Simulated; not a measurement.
# AlClH4O2: two geometries relaxed

Aim: relax the geometries before and after the reaction (ligand exchange), and see whether they are two minima and how far apart in energy. Meant to form: Al1–O6, H8–Cl2; to break: Al1–Cl2, H8–O6. The start is a guess near the saddle point, from which both ends are pulled out.

All numbers below are computed with an electronic-structure code (RKS PBE0-D4/6-31G*).

### Step 1. The structure to begin with

Bond lengths: Al1–Cl2 2.580 Å, Al1–O3 1.780 Å, O3–H4 1.010 Å, Al1–H5 1.560 Å, Al1–O6 2.080 Å, O6–H7 1.010 Å. Angles: Cl2–Al1–O3 120.0°, Cl2–Al1–H5 120.0°, Cl2–Al1–O6 71.6°, O3–Al1–H5 120.0°, O3–Al1–O6 96.8°, H5–Al1–O6 101.3°, Al1–O3–H4 109.5°, Al1–O6–H7 109.5°.

Coordinates:

```xyz
8

Al    0.0000    0.0000    0.0000
Cl    0.0000    0.0000    2.5800
O     1.5415    0.0000   -0.8900
H     1.8414   -0.9519   -1.0449
H    -1.3510    0.0000   -0.7800
O     0.0932    1.9717    0.6559
H     0.4919    2.0000    1.5834
H     0.0666    1.4096    1.8287
```

### Step 2. A restrained relaxation towards end A

Springs on the bonds that form and break draw the guess towards this end; the thresholds are loose.

input.yaml

```yaml
crystal:
  periodic: [false, false, false]
  atoms:
    - { symbol: Al, position_ang: [0.0, 0.0, 0.0] }
    - { symbol: Cl, position_ang: [0.0, 0.0, 2.58] }
    - { symbol: O, position_ang: [1.5415, 0.0, -0.89] }
    - { symbol: H, position_ang: [1.8414, -0.9519, -1.0449] }
    - { symbol: H, position_ang: [-1.351, 0.0, -0.78] }
    - { symbol: O, position_ang: [0.0932, 1.9717, 0.6559] }
    - { symbol: H, position_ang: [0.4919, 2.0, 1.5834] }
    - { symbol: H, position_ang: [0.0666, 1.4096, 1.8287] }
basis:
  gaussian: { orbitals: "6-31G*" }
hamiltonian:
  xc: pbe0
  dispersion: d4
relax:
  f_tol: 0.15
  max_steps: 25
  restrain:
    - { distance: [0, 5], at: 2.98, k: 30.0 }
    - { distance: [7, 1], at: 2.57, k: 30.0 }
    - { distance: [0, 1], at: 2.23, k: 30.0 }
    - { distance: [7, 5], at: 1.01, k: 30.0 }
```

Started as:

```console
> dft run input.yaml --threads 1 --pin off --max-ram 2048MiB --backend cpu --events-out ev --progress --plain --runs-dir out
```

Standard output (excerpt; [...] marks lines left out):

```text
Warning: RAYON_NUM_THREADS=1 ignored (pool sized by the plan → 1); use --threads N
[...]
Functional definition: PBE0
[...]
764 factors; integrals over basis functions are off by at most 5.1e-4 eV
[...]
mean field -23265.13818811 eV, -854.9780587358 hartree, gradient 1.2e-5 eV, S^2 0.000000; 0 other end points of the search recorded, 0 dependent functions left out
[...]
reference -23265.13822108 eV, -854.9780599477 hartree; 25, 25 occupied and 51, 51 virtual orbitals, 764 factors
relax step   1: F+E_penalty+E_count = -23265.25906642 eV  Δ(F+E_penalty+E_count) = +0.000e0 eV  max|allowed force component| = 5.761e0 eV/Å  E_restraint = 29.40671151 eV  max|allowed force component, restraints' pulls added| = 2.651e1 eV/Å  Δτ_max = 0.0000 Å  (27 SCF iters, accepted)
[...]
relax step   7: F+E_penalty+E_count = -23269.16753972 eV  Δ(F+E_penalty+E_count) = -1.302e-1 eV  max|allowed force component| = 1.081e0 eV/Å  E_restraint = 0.02640592 eV  max|allowed force component, restraints' pulls added| = 2.321e-1 eV/Å  Δτ_max = 0.2000 Å  (27 SCF iters, accepted)
[...]
relax step   8: F+E_penalty+E_count = -23269.21827036 eV  Δ(F+E_penalty+E_count) = -5.073e-2 eV  max|allowed force component| = 1.177e0 eV/Å  E_restraint = 0.02501416 eV  max|allowed force component, restraints' pulls added| = 6.640e-1 eV/Å  Δτ_max = 0.2000 Å  (28 SCF iters, accepted)
  distance Al 0 - O 5 = 2.9573 Å
  distance H 7 - Cl 1 = 2.5720 Å
  distance Al 0 - Cl 1 = 2.2041 Å
  distance H 7 - O 5 = 0.9881 Å
[...]
764 factors; integrals over basis functions are off by at most 6.3e-4 eV
```

### Step 3. The output, continued: pulled along the bonds that form and break, towards end A

Output, continued:

```text
mean field -23269.16885520 eV, -855.1261830193 hartree, gradient 8.4e-6 eV, S^2 0.000000; 0 other end points of the search recorded, 0 dependent functions left out
the calculation of the forces begins
reference -23269.16888785 eV, -855.1261842195 hartree; 25, 25 occupied and 51, 51 virtual orbitals, 764 factors
relax step   9: F+E_penalty+E_count = -23269.28231299 eV  Δ(F+E_penalty+E_count) = -6.404e-2 eV  max|allowed force component| = 1.063e0 eV/Å  E_restraint = 0.02745212 eV  max|allowed force component, restraints' pulls added| = 3.073e-1 eV/Å  Δτ_max = 0.2000 Å  (28 SCF iters, accepted)
  distance Al 0 - O 5 = 2.9595 Å
  distance H 7 - Cl 1 = 2.5745 Å
  distance Al 0 - Cl 1 = 2.2000 Å
  distance H 7 - O 5 = 0.9879 Å
these checks for a lower state are left out or cut short: starts, cluster_reference, orbital_swaps, neighbouring_geometries, increment
764 factors; integrals over basis functions are off by at most 6.2e-4 eV
mean field -23269.19810317 eV, -855.1272578626 hartree, gradient 2.2e-5 eV, S^2 0.000000; 0 other end points of the search recorded, 0 dependent functions left out
the calculation of the forces begins
reference -23269.19813564 eV, -855.1272590556 hartree; 25, 25 occupied and 51, 51 virtual orbitals, 764 factors
relax step  10: F+E_penalty+E_count = -23269.31145660 eV  Δ(F+E_penalty+E_count) = -2.914e-2 eV  max|allowed force component| = 1.061e0 eV/Å  E_restraint = 0.02567243 eV  max|allowed force component, restraints' pulls added| = 8.317e-2 eV/Å  Δτ_max = 0.1598 Å  (27 SCF iters, accepted)
  distance Al 0 - O 5 = 2.9583 Å
  distance H 7 - Cl 1 = 2.5745 Å
  distance Al 0 - Cl 1 = 2.2045 Å
  distance H 7 - O 5 = 0.9861 Å
these checks for a lower state are left out or cut short: starts, cluster_reference, orbital_swaps, neighbouring_geometries, increment
764 factors; integrals over basis functions are off by at most 6.1e-4 eV
mean field -23269.00538837 eV, -855.1201757241 hartree, gradient 2.5e-5 eV, S^2 0.000000; 0 other end points of the search recorded, 0 dependent functions left out
the calculation of the forces begins
reference -23269.00542079 eV, -855.1201769156 hartree; 25, 25 occupied and 51, 51 virtual orbitals, 764 factors
relax step  11: F+E_penalty+E_count = -23269.11855373 eV  Δ(F+E_penalty+E_count) = +1.929e-1 eV  max|allowed force component| = 2.979e0 eV/Å  E_restraint = 0.02149513 eV  max|allowed force component, restraints' pulls added| = 2.979e0 eV/Å  Δτ_max = 0.1987 Å  (28 SCF iters, rejected (line search))
  distance Al 0 - O 5 = 2.9612 Å
  distance H 7 - Cl 1 = 2.5779 Å
  distance Al 0 - Cl 1 = 2.2088 Å
  distance H 7 - O 5 = 0.9862 Å
these checks for a lower state are left out or cut short: starts, cluster_reference, orbital_swaps, neighbouring_geometries, increment
764 factors; integrals over basis functions are off by at most 6.2e-4 eV
mean field -23269.19415620 eV, -855.1271128140 hartree, gradient 1.4e-5 eV, S^2 0.000000; 0 other end points of the search recorded, 0 dependent functions left out
the calculation of the forces begins
reference -23269.19418887 eV, -855.1271140146 hartree; 25, 25 occupied and 51, 51 virtual orbitals, 764 factors
relax step  12: F+E_penalty+E_count = -23269.30748837 eV  Δ(F+E_penalty+E_count) = +3.968e-3 eV  max|allowed force component| = 1.148e0 eV/Å  E_restraint = 0.02579555 eV  max|allowed force component, restraints' pulls added| = 5.093e-1 eV/Å  Δτ_max = 0.0990 Å  (28 SCF iters, rejected (line search))
  distance Al 0 - O 5 = 2.9615 Å
  distance H 7 - Cl 1 = 2.5768 Å
  distance Al 0 - Cl 1 = 2.2030 Å
  distance H 7 - O 5 = 0.9855 Å
these checks for a lower state are left out or cut short: starts, cluster_reference, orbital_swaps, neighbouring_geometries, increment
764 factors; integrals over basis functions are off by at most 6.2e-4 eV
mean field evaluation 96: about -23269.1852 eV, gradient 4.6e-2 eV
mean field -23269.19772104 eV, -855.1272438196 hartree, gradient 6.2e-6 eV, S^2 0.000000; 0 other end points of the search recorded, 0 dependent functions left out
the calculation of the forces begins
reference -23269.19775358 eV, -855.1272450154 hartree; 25, 25 occupied and 51, 51 virtual orbitals, 764 factors
relax step  13: F+E_penalty+E_count = -23269.31096008 eV  Δ(F+E_penalty+E_count) = +4.965e-4 eV  max|allowed force component| = 1.094e0 eV/Å  E_restraint = 0.02487102 eV  max|allowed force component, restraints' pulls added| = 4.672e-1 eV/Å  Δτ_max = 0.0481 Å  (28 SCF iters, accepted)
  distance Al 0 - O 5 = 2.9605 Å
  distance H 7 - Cl 1 = 2.5732 Å
  distance Al 0 - Cl 1 = 2.2037 Å
  distance H 7 - O 5 = 0.9860 Å
these checks for a lower state are left out or cut short: starts, cluster_reference, orbital_swaps, neighbouring_geometries, increment
764 factors; integrals over basis functions are off by at most 6.2e-4 eV
mean field -23269.20143976 eV, -855.1273804800 hartree, gradient 7.6e-6 eV, S^2 0.000000; 0 other end points of the search recorded, 0 dependent functions left out
the calculation of the forces begins
reference -23269.20147228 eV, -855.1273816751 hartree; 25, 25 occupied and 51, 51 virtual orbitals, 764 factors
relax step  14: F+E_penalty+E_count = -23269.31487171 eV  Δ(F+E_penalty+E_count) = -3.912e-3 eV  max|allowed force component| = 1.001e0 eV/Å  E_restraint = 0.02524505 eV  max|allowed force component, restraints' pulls added| = 1.362e-1 eV/Å  Δτ_max = 0.0624 Å  (28 SCF iters, accepted)
  distance Al 0 - O 5 = 2.9603 Å
  distance H 7 - Cl 1 = 2.5736 Å
  distance Al 0 - Cl 1 = 2.2036 Å
  distance H 7 - O 5 = 0.9858 Å
764 factors; integrals over basis functions are off by at most 6.2e-4 eV
mean field -23269.20143976 eV, -855.1273804800 hartree, gradient 7.6e-6 eV, S^2 0.000000; 1 other end points of the search recorded, 0 dependent functions left out
the calculation of the forces begins
reference -23269.20147228 eV, -855.1273816751 hartree; 25, 25 occupied and 51, 51 virtual orbitals, 764 factors
Total energy: -23269.31490423 eV, -855.1315502224 hartree
Atom 0 at    -0.148335    -0.318119    -0.102240 Å, force     0.210897     0.358458     1.001206 eV/Å
Atom 1 at    -0.049772    -0.746203     2.057080 Å, force    -0.044330     0.066139    -0.794059 eV/Å
Atom 2 at     1.312756    -0.462916    -0.971986 Å, force    -0.117884     0.015982     0.074267 eV/Å
Atom 3 at     2.121074    -0.698426    -0.505843 Å, force     0.031518    -0.003821    -0.009721 eV/Å
Atom 4 at    -1.530162    -0.176906    -0.823149 Å, force    -0.038146     0.014175    -0.013660 eV/Å
Atom 5 at     0.048458     2.357117     1.149958 Å, force    -0.111871    -0.943184     0.353485 eV/Å
Atom 6 at     0.969975     2.648807     1.153535 Å, force     0.000019    -0.000031    -0.004013 eV/Å
Atom 7 at    -0.040394     1.826045     1.975745 Å, force     0.069797     0.492282    -0.607504 eV/Å
Dipole moment:     0.431834     0.156702     0.143348 e Å
```

It took 42 s on 1 thread of Arm Neoverse V2, shared host; peak memory 0.14 GiB.

Relaxation path:

```
step  energy from step 1 (eV)  largest force component (eV/Å)
   1                   0.0000                          5.7615
   2                   0.0486                          6.4884
   3                  -0.6912                          6.1299
   4                  -1.9435                          4.7369
   5                  -3.2429                          2.6030
   6                  -3.7783                          1.6661
   7                  -3.9085                          1.0809
   8                  -3.9592                          1.1772
   9                  -4.0232                          1.0629
  10                  -4.0524                          1.0612
 11x                  -3.8595                          2.9795
 12x                  -4.0484                          1.1476
  13                  -4.0519                          1.0941
  14                  -4.0558                          1.0012
```

Step 1 is the start. 2 steps were tried and not accepted (11, 12; marked x where the table lists them). Energies and forces in the table leave out the springs, which the log lists apart; the run stops on the force with the springs' pull added.

After: Bond lengths: Al1–Cl2 2.204 Å, Al1–O3 1.707 Å, O3–H4 0.962 Å, Al1–H5 1.565 Å, O6–H7 0.967 Å, O6–H8 0.986 Å. Angles: Cl2–Al1–O3 116.4°, Cl2–Al1–H5 120.6°, O3–Al1–H5 121.9°, Al1–O3–H4 119.5°, H7–O6–H8 104.2°.

Pairs that crossed the distance rule for bonds on the way: came closer O6–H8; moved apart Al1–O6, H7–H8.

### Step 4. End point A

It starts where the restrained run ended.

input.yaml

```yaml
crystal:
  periodic: [false, false, false]
  atoms:
    - { symbol: Al, position_ang: [-0.148335, -0.318119, -0.10224] }
    - { symbol: Cl, position_ang: [-0.049772, -0.746203, 2.05708] }
    - { symbol: O, position_ang: [1.312756, -0.462916, -0.971986] }
    - { symbol: H, position_ang: [2.121074, -0.698426, -0.505843] }
    - { symbol: H, position_ang: [-1.530162, -0.176906, -0.823149] }
    - { symbol: O, position_ang: [0.048458, 2.357117, 1.149958] }
    - { symbol: H, position_ang: [0.969975, 2.648807, 1.153535] }
    - { symbol: H, position_ang: [-0.040394, 1.826045, 1.975745] }
basis:
  gaussian: { orbitals: "6-31G*" }
hamiltonian:
  xc: pbe0
  dispersion: d4
relax:
  f_tol: 0.03
  max_steps: 50
```

Started as:

```console
> dft run input.yaml --threads 1 --pin off --max-ram 2048MiB --backend cpu --events-out ev --progress --plain --runs-dir out
```

Standard output (excerpt; [...] marks lines left out):

```text
Warning: RAYON_NUM_THREADS=1 ignored (pool sized by the plan → 1); use --threads N
[...]
[... 1 set-up line as earlier in the session ...]
[...]
765 factors; integrals over basis functions are off by at most 5.1e-4 eV
[...]
mean field -23269.20145566 eV, -855.1273810642 hartree, gradient 1.5e-5 eV, S^2 0.000000; 0 other end points of the search recorded, 0 dependent functions left out
[...]
reference -23269.20148816 eV, -855.1273822587 hartree; 25, 25 occupied and 51, 51 virtual orbitals, 765 factors
relax step   1: F+E_penalty+E_count = -23269.31488762 eV  Δ(F+E_penalty+E_count) = +0.000e0 eV  max|allowed force component| = 1.001e0 eV/Å  Δτ_max = 0.0000 Å  (25 SCF iters, accepted)
[...]
relax step   4: F+E_penalty+E_count = -23269.96038530 eV  Δ(F+E_penalty+E_count) = -1.954e-1 eV  max|allowed force component| = 8.376e-1 eV/Å  Δτ_max = 0.1953 Å  (28 SCF iters, accepted)
[...]
relax step   7: F+E_penalty+E_count = -23270.08784955 eV  Δ(F+E_penalty+E_count) = -1.970e-2 eV  max|allowed force component| = 3.927e-1 eV/Å  Δτ_max = 0.0880 Å  (28 SCF iters, accepted)
[...]
relax step  10: F+E_penalty+E_count = -23270.11702993 eV  Δ(F+E_penalty+E_count) = -5.856e-3 eV  max|allowed force component| = 2.979e-1 eV/Å  Δτ_max = 0.0774 Å  (28 SCF iters, accepted)
[...]
relax step  13: F+E_penalty+E_count = -23270.12727499 eV  Δ(F+E_penalty+E_count) = -3.132e-3 eV  max|allowed force component| = 2.791e-1 eV/Å  Δτ_max = 0.0361 Å  (29 SCF iters, accepted)
[...]
relax step  14: F+E_penalty+E_count = -23270.13111162 eV  Δ(F+E_penalty+E_count) = -3.837e-3 eV  max|allowed force component| = 1.766e-1 eV/Å  Δτ_max = 0.0586 Å  (28 SCF iters, accepted)
[...]
765 factors; integrals over basis functions are off by at most 5.5e-4 eV
mean field -23270.00738918 eV, -855.1569985748 hartree, gradient 1.4e-5 eV, S^2 0.000000; 0 other end points of the search recorded, 0 dependent functions left out
[...]
reference -23270.00742221 eV, -855.1569997888 hartree; 25, 25 occupied and 51, 51 virtual orbitals, 765 factors
```

### Step 5. More of the same log: end point A relaxed

The log, continued (excerpt; [...] marks lines left out):

```text
relax step  15: F+E_penalty+E_count = -23270.13111339 eV  Δ(F+E_penalty+E_count) = -1.772e-6 eV  max|allowed force component| = 4.920e-1 eV/Å  Δτ_max = 0.0929 Å  (28 SCF iters, accepted)
[...]
relax step  17: F+E_penalty+E_count = -23270.13683038 eV  Δ(F+E_penalty+E_count) = -5.717e-3 eV  max|allowed force component| = 1.275e-1 eV/Å  Δτ_max = 0.0556 Å  (28 SCF iters, accepted)
[...]
relax step  19: F+E_penalty+E_count = -23270.13887390 eV  Δ(F+E_penalty+E_count) = -2.044e-3 eV  max|allowed force component| = 1.237e-1 eV/Å  Δτ_max = 0.0393 Å  (28 SCF iters, accepted)
[...]
relax step  21: F+E_penalty+E_count = -23270.13984026 eV  Δ(F+E_penalty+E_count) = -2.378e-5 eV  max|allowed force component| = 1.092e-1 eV/Å  Δτ_max = 0.0750 Å  (28 SCF iters, accepted)
[...]
reference -23270.01744719 eV, -855.1573681999 hartree; 25, 25 occupied and 51, 51 virtual orbitals, 765 factors
Total energy: -23270.14120332 eV, -855.1619161538 hartree
Atom 0 at    -0.127009     0.002314     0.268951 Å, force     0.019883     0.012179     0.016997 eV/Å
Atom 1 at    -0.372510    -0.900509     2.203950 Å, force    -0.002633     0.000276    -0.003929 eV/Å
Atom 2 at     1.501274     0.167350    -0.313664 Å, force    -0.020753    -0.012331     0.000034 eV/Å
Atom 3 at     1.905817    -0.460090    -0.917654 Å, force     0.010668     0.008279    -0.001944 eV/Å
Atom 4 at    -1.352271    -0.144437    -0.719218 Å, force    -0.005126     0.000960    -0.001695 eV/Å
Atom 5 at     0.072064     1.868318     0.907134 Å, force    -0.003437    -0.002042    -0.017714 eV/Å
Atom 6 at     0.999000     2.003650     0.625364 Å, force     0.003191    -0.002543    -0.001780 eV/Å
Atom 7 at     0.057234     1.892803     1.878237 Å, force    -0.001792    -0.004779     0.010032 eV/Å
Dipole moment:     0.392516     0.585395    -0.110651 e Å
```

Wall time 82 s (1 thread of Arm Neoverse V2, shared host); peak memory 0.14 GiB.

Step by step:

```
step  energy from step 1 (eV)  largest force component (eV/Å)
   1                   0.0000                          1.0011
   2                  -0.1711                          1.2674
   3                  -0.4501                          1.4726
   4                  -0.6455                          0.8376
   5                  -0.7006                          0.5048
   6                  -0.7533                          0.4159
   7                  -0.7730                          0.3927
   8                  -0.7851                          0.2796
   9                  -0.7963                          0.2798
  10                  -0.8021                          0.2979
  11                  -0.8060                          0.2493
  12                  -0.8093                          0.3894
  13                  -0.8124                          0.2791
  14                  -0.8162                          0.1766
  15                  -0.8162                          0.4920
 16x                  -0.8024                          0.5518
  17                  -0.8219                          0.1275
 18x                  -0.8191                          0.2349
  19                  -0.8240                          0.1237
  20                  -0.8249                          0.1336
  21                  -0.8250                          0.1092
  22                  -0.8258                          0.1010
  23                  -0.8262                          0.0364
  24                  -0.8263                          0.0208
```

Step 1 is the start. 2 steps were tried and not accepted (16, 18; marked x where the table lists them).

After: Bond lengths: Al1–Cl2 2.149 Å, Al1–O3 1.737 Å, O3–H4 0.960 Å, Al1–H5 1.581 Å, Al1–O6 1.982 Å, O6–H7 0.978 Å, O6–H8 0.972 Å. Angles: Cl2–Al1–O3 116.7°, Cl2–Al1–H5 115.8°, Cl2–Al1–O6 96.7°, O3–Al1–H5 121.7°, O3–Al1–O6 85.7°, H5–Al1–O6 111.5°, Al1–O3–H4 122.9°, Al1–O6–H7 97.6°, Al1–O6–H8 110.1°, H7–O6–H8 107.4°.

Pairs that crossed the distance rule for bonds on the way: came closer Al1–O6.

[end of part 1 of 2]
